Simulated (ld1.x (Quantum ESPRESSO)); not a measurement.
# An ultrasoft potential for europium, from input to tests

Do these settings give a usable potential? It is generated, then checked for transferability, scattering, ghosts and hardness.

Program: ld1.x (Quantum ESPRESSO) 7.5. Reference atom: PBE, scalar-relativistic, spherical and spin-unpolarised. All values are calculated.

### 1 Settings

Typed settings, in words:

- element: europium (Eu, Z = 63)
- type: ultrasoft
- frozen core: [Kr] 4d10
- valence charge: 17
- reference configuration: 4f7 5s2 5p6 5d1 6s1 6p0
- partial waves: 5s (bound): rcut 1.80, rcutus 2.15 bohr; 6s (bound): rcut 1.80, rcutus 2.15 bohr; 5p (bound): rcut 2.15, rcutus 2.55 bohr; 6p (bound, empty): rcut 2.15, rcutus 2.55 bohr; 5d (bound): rcut 3.00, rcutus 3.45 bohr; 5d channel at 1.25 Ry: rcut 3.00, rcutus 3.45 bohr; 4f (bound): rcut 1.10, rcutus 1.45 bohr; 4f channel at 3.45 Ry: rcut 1.10, rcutus 1.45 bohr
- local potential: all-electron potential smoothed inside 2.72 bohr (lloc = -2)
- core correction: not asked for
- augmentation charge: PSQ, inside the norm-conserving radii

An earlier all-electron run gives the scale for the radii.

All-electron outer shells of the reference configuration (PBE, scalar-relativistic, ld1.x):

```json
{"shell": "4p", "level (eV)": "-257.42", "outermost node (bohr)": "0.30", "outermost maximum (bohr)": "0.55"}
{"shell": "4d", "level (eV)": "-133.91", "outermost node (bohr)": "0.27", "outermost maximum (bohr)": "0.57"}
{"shell": "5s", "level (eV)": "-43.63", "outermost node (bohr)": "0.67", "outermost maximum (bohr)": "1.23"}
{"shell": "5p", "level (eV)": "-22.81", "outermost node (bohr)": "0.72", "outermost maximum (bohr)": "1.41"}
{"shell": "6s", "level (eV)": "-3.30", "outermost node (bohr)": "1.67", "outermost maximum (bohr)": "3.69"}
{"shell": "4f", "level (eV)": "-1.77", "outermost node (bohr)": "–", "outermost maximum (bohr)": "0.60"}
{"shell": "6p", "level (eV)": "-1.08", "outermost node (bohr)": "2.04", "outermost maximum (bohr)": "5.18"}
{"shell": "5d", "level (eV)": "-1.07", "outermost node (bohr)": "0.82", "outermost maximum (bohr)": "2.24"}
```

### 2 Generation

Contents of Eu.in:

```
 &input
   title='Eu', zed=63., rel=1, dft='PBE', iswitch=3,
   config='[Xe] 4f7 5d1 6s1 6p0',
   nld=4, rlderiv=3.75, eminld=-5.0, emaxld=5.0, deld=0.02
 /
 &inputp
   pseudotype=3, tm=.true., lloc=-2, rcloc=2.72,
   nlcc=.false.,
   which_augfun='PSQ', rmatch_augfun_nc=.true.,
   file_pseudopw='Eu.UPF', file_wfcaegen='ae.wfc', file_wfcncgen='nc.wfc', file_beta='beta', file_chi='chi', file_wfcusgen='us.wfc'
 /
8
5S  1  0   2.00   0.00  1.80  2.15  0.0
6S  2  0   1.00   0.00  1.80  2.15  0.0
5P  2  1   6.00   0.00  2.15  2.55  0.0
6P  3  1   0.00   0.00  2.15  2.55  0.0
5D  3  2   1.00   0.00  3.00  3.45  0.0
5D  3  2   0.00   1.25  3.00  3.45  0.0
4F  4  3   7.00   0.00  1.10  1.45  0.0
4F  4  3   0.00   3.45  1.10  1.45  0.0
 &test
   configts(1)='4f7 5s2 5p6 5d1 6s1 6p0'
 /
```

Run with:

```
$ ld1.x < Eu.in > Eu.out
```

The output, Eu.out (without the banner and most projector matrices):

```text
     Program LD1 v.7.5
     --------------------------- All-electron run ----------------------------

     Eu
     scalar relativistic calculation

     atomic number is 63.00
     dft =PBE   lsd =0 sic =0 latt =0  beta=0.20 tr2=1.0E-14
     Exchange-correlation= PBE
                           (   1   4   3   4   0   0   0)
     mesh =1261 r(mesh) = 100.16965 a.u. xmin = -7.00 dx = 0.01250
     1 Ry =  13.60569312 eV, c = 137.03599908

     n l     nl                  e(Ry)          e(Ha)          e(eV)
     1 0     1S 1( 2.00)     -3555.1732     -1777.5866    -48370.5954
     2 0     2S 1( 2.00)      -583.7446      -291.8723     -7942.2498
     2 1     2P 1( 6.00)      -520.0523      -260.0261     -7075.6719
     3 0     3S 1( 2.00)      -128.4060       -64.2030     -1747.0532
     3 1     3P 1( 6.00)      -108.5879       -54.2939     -1477.4134
     4 0     4S 1( 2.00)       -25.4383       -12.7191      -346.1055
     4 1     4P 1( 6.00)       -18.9199        -9.4600      -257.4184
     3 2     3D 1(10.00)       -82.1074       -41.0537     -1117.1283
     5 0     5S 1( 2.00)        -3.2068        -1.6034       -43.6304
     5 1     5P 1( 6.00)        -1.6767        -0.8384       -22.8129
     4 2     4D 1(10.00)        -9.8419        -4.9210      -133.9061
     4 3     4F 1( 7.00)        -0.1304        -0.0652        -1.7741
     5 2     5D 1( 1.00)        -0.0783        -0.0391        -1.0652
     6 0     6S 1( 1.00)        -0.2427        -0.1213        -3.3015
     6 1     6P 1( 0.00)        -0.0791        -0.0396        -1.0765

     final scf error:  6.0E-15 reached in  38 iterations

     Etot =  -21687.975562 Ry,  -10843.987781 Ha, -295079.939950 eV

     Ekin =   23236.924441 Ry,   11618.462220 Ha,  316154.463065 eV
     Encl =  -52869.284627 Ry,  -26434.642314 Ha, -719323.262273 eV
     Eh   =    8428.462523 Ry,    4214.231261 Ha,  114675.074582 eV
     Exc  =    -484.077898 Ry,    -242.038949 Ha,   -6586.215324 eV

     normalization and overlap integrals

     s(1S/1S) =  1.000000  <r> =   0.0223  <r2> =    0.0007  r(max) =   0.0142
     s(2S/2S) =  1.000000  <r> =   0.0951  <r2> =    0.0107  r(max) =   0.0806
     s(2P/2P) =  1.000000  <r> =   0.0839  <r2> =    0.0086  r(max) =   0.0652
     s(3S/3S) =  1.000000  <r> =   0.2495  <r2> =    0.0711  r(max) =   0.2275
     s(3P/3P) =  1.000000  <r> =   0.2480  <r2> =    0.0713  r(max) =   0.2247
     s(4S/4S) =  1.000000  <r> =   0.5660  <r2> =    0.3615  r(max) =   0.5256
     s(4P/4P) =  1.000000  <r> =   0.5993  <r2> =    0.4085  r(max) =   0.5526
     s(3D/3D) =  1.000000  <r> =   0.2259  <r2> =    0.0600  r(max) =   0.1839
     s(5S/5S) =  1.000000  <r> =   1.3829  <r2> =    2.1545  r(max) =   1.2298
     s(5P/5P) =  1.000000  <r> =   1.6375  <r2> =    3.0580  r(max) =   1.4111
     s(4D/4D) =  1.000000  <r> =   0.6539  <r2> =    0.4964  r(max) =   0.5737
     s(4F/4F) =  1.000001  <r> =   0.9879  <r2> =    1.4029  r(max) =   0.5956
     s(5D/5D) =  1.000000  <r> =   3.7759  <r2> =   18.7144  r(max) =   2.2409
     s(6S/6S) =  1.000000  <r> =   4.4082  <r2> =   22.2219  r(max) =   3.6946
     s(6P/6P) =  1.000000  <r> =   6.4676  <r2> =   48.5457  r(max) =   5.1777

     ------------------------ End of All-electron run ------------------------

     --------------------- Generating US pseudopotential ---------------------

      Generating local potential from pseudized AE potential:
      Matching radius rcloc =   2.7200
      Enforcing V''(0)=0 (lloc=-2)

      Local pseudo, rcloc= 2.737 Estimated cut-off energy=     4.34 Ry
      Wfc-us  5S rcutus= 2.132  Estimated cut-off energy=    11.99 Ry
      Wfc-us  6S rcutus= 2.132  Estimated cut-off energy=    23.83 Ry
      Wfc-us  5P rcutus= 2.539  Estimated cut-off energy=    13.17 Ry
      Wfc-us  6P rcutus= 2.539  Estimated cut-off energy=    24.12 Ry
      Wfc-us  5D rcutus= 3.428  Estimated cut-off energy=     9.65 Ry
      Wfc-us  5D rcutus= 3.428  Estimated cut-off energy=    18.48 Ry
      Wfc-us  4F rcutus= 1.465  Estimated cut-off energy=    73.87 Ry
      Wfc-us  4F rcutus= 1.465  Estimated cut-off energy=    64.24 Ry

     Q pseudized with Bessel functions
     Expected ecutrho=     454.2915 due to l1=  3   l2=  3

     ------------------- End of pseudopotential generation -------------------

     [... the all-electron block is printed once more ...]


     Computing logarithmic derivative in   3.76457
     Computing logarithmic derivative in   3.76457
     Computing the partial wave expansion
     R is outside the sphere for l=    0 j= 0.00
     R is outside the sphere for l=    0 j= 0.00
     R is outside the sphere for l=    1 j= 0.00
     R is outside the sphere for l=    1 j= 0.00
     R is outside the sphere for l=    2 j= 0.00
     R is outside the sphere for l=    2 j= 0.00
     R is outside the sphere for l=    3 j= 0.00
     R is outside the sphere for l=    3 j= 0.00

     ---------------------- Testing the pseudopotential ----------------------

     Eu
     scalar relativistic calculation

     atomic number is 63.00   valence charge is 17.00
     dft =PBE   lsd =0 sic =0 latt =0  beta=0.20 tr2=1.0E-14
     mesh =1261 r(mesh) = 100.16965 xmin = -7.00 dx = 0.01250

     n l     nl             e AE (Ry)        e PS (Ry)    De AE-PS (Ry)
     4 3     4F   1( 7.00)       -0.13039       -0.13039       -0.00001
     1 0     5S   1( 2.00)       -3.20678       -3.20677       -0.00001
     2 1     5P   1( 6.00)       -1.67672       -1.67671       -0.00001
     3 2     5D   1( 1.00)       -0.07829       -0.07829       -0.00000
     2 0     6S   1( 1.00)       -0.24265       -0.24265       -0.00000
     3 1     6P   1( 0.00)       -0.07912       -0.07912       -0.00000

     eps = 1.8E-15  iter =  8

     Etot =  -21687.975562 Ry,  -10843.987781 Ha, -295079.939950 eV
     Etotps =  -175.971434 Ry,     -87.985717 Ha,   -2394.213326 eV

     Ekin =      53.281290 Ry,      26.640645 Ha,     724.928881 eV
     Encl =    -339.013953 Ry,    -169.506976 Ha,   -4612.519805 eV
     Ehrt =     164.118762 Ry,      82.059381 Ha,    2232.949505 eV
     Ecxc =     -19.384689 Ry,      -9.692344 Ha,    -263.742128 eV
     Epseu=     -34.972844 Ry,     -17.486422 Ha,    -475.829779 eV

     ---------------------- End of pseudopotential test ----------------------
```

It took 3.1 s on 1 thread of Neoverse-V1, shared host. (Generation and the later configuration tests together.)

All-electron and pseudo partial waves u(r) = r·R(r), from the program's wave files:

| r (bohr) | 5d AE | 5d PS |
| --- | --- | --- |
| 0.173 | 0.1192 | 0.0007 |
| 0.345 | -0.1158 | 0.0057 |
| 0.518 | -0.2020 | 0.0185 |
| 0.690 | -0.1095 | 0.0416 |
| 0.862 | 0.0399 | 0.0760 |
| 1.035 | 0.1832 | 0.1214 |
| 1.208 | 0.2987 | 0.1754 |
| 1.380 | 0.3838 | 0.2345 |
| 1.553 | 0.4429 | 0.2951 |
| 1.725 | 0.4810 | 0.3524 |
| 1.898 | 0.5034 | 0.4031 |
| 2.070 | 0.5143 | 0.4436 |
| 2.242 | 0.5171 | 0.4727 |
| 2.415 | 0.5141 | 0.4902 |
| 2.588 | 0.5073 | 0.4968 |
| 2.760 | 0.4979 | 0.4947 |
| 2.932 | 0.4869 | 0.4866 |
| 3.105 | 0.4748 | 0.4751 |
| 3.278 | 0.4621 | 0.4622 |
| 3.450 | 0.4493 | 0.4493 |
| 3.623 | 0.4362 | 0.4362 |
| 3.795 | 0.4232 | 0.4232 |
| 3.968 | 0.4101 | 0.4101 |
| 4.140 | 0.3972 | 0.3972 |
| 4.312 | 0.3843 | 0.3843 |
| 4.485 | 0.3713 | 0.3713 |

(Continued in part 2 of 2.)
